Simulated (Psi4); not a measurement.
# A workflow on SnH3Cl (SMILES [Cl][SnH3]), part 2 of 2

Psi4 1.11. The steps go on from the part before.

### 4 Outcome

The summary covers parts 1 to 2.

| quantity | value |
| --- | --- |
| run 1, PBEh-3c/def2-mSVP: total energy at the end | -675.83899 Eh |
| run 1, PBEh-3c/def2-mSVP: dipole moment | 2.72 D |
| run 1, PBEh-3c/def2-mSVP: HOMO energy | -9.44 eV |
| run 1, PBEh-3c/def2-mSVP: LUMO energy | -0.20 eV |
| run 1, PBEh-3c/def2-mSVP: HOMO–LUMO gap | 9.23 eV |
| run 2, PBEh-3c/def2-mSVP: lowest harmonic wavenumber | 385 cm⁻¹ |
| run 2, PBEh-3c/def2-mSVP: highest harmonic wavenumber | 2028 cm⁻¹ |
| run 2, PBEh-3c/def2-mSVP: zero-point energy | 58.0 kJ/mol |
| run 2, PBEh-3c/def2-mSVP: ideal-gas entropy at 298.15 K (symmetry number 3 as used) | 65.7 cal/(mol K) |

What this shows: The optimisation (run 1, PBEh-3c/def2-mSVP) took 3 steps and changed the energy by -0.002 eV. All 9 modes (run 2, PBEh-3c/def2-mSVP) are real, so the shape is a minimum at this level.

Cost: of two timed runs behind this (inputs of 5 atoms), the shorter took 8.4 s of wall time and the longer 55 s, on one thread of Intel Xeon 6975P-C (Granite Rapids). Launch command of the longer: `psi4 -i input.inp -o input.out -n 1`. The hosts were shared with other jobs.
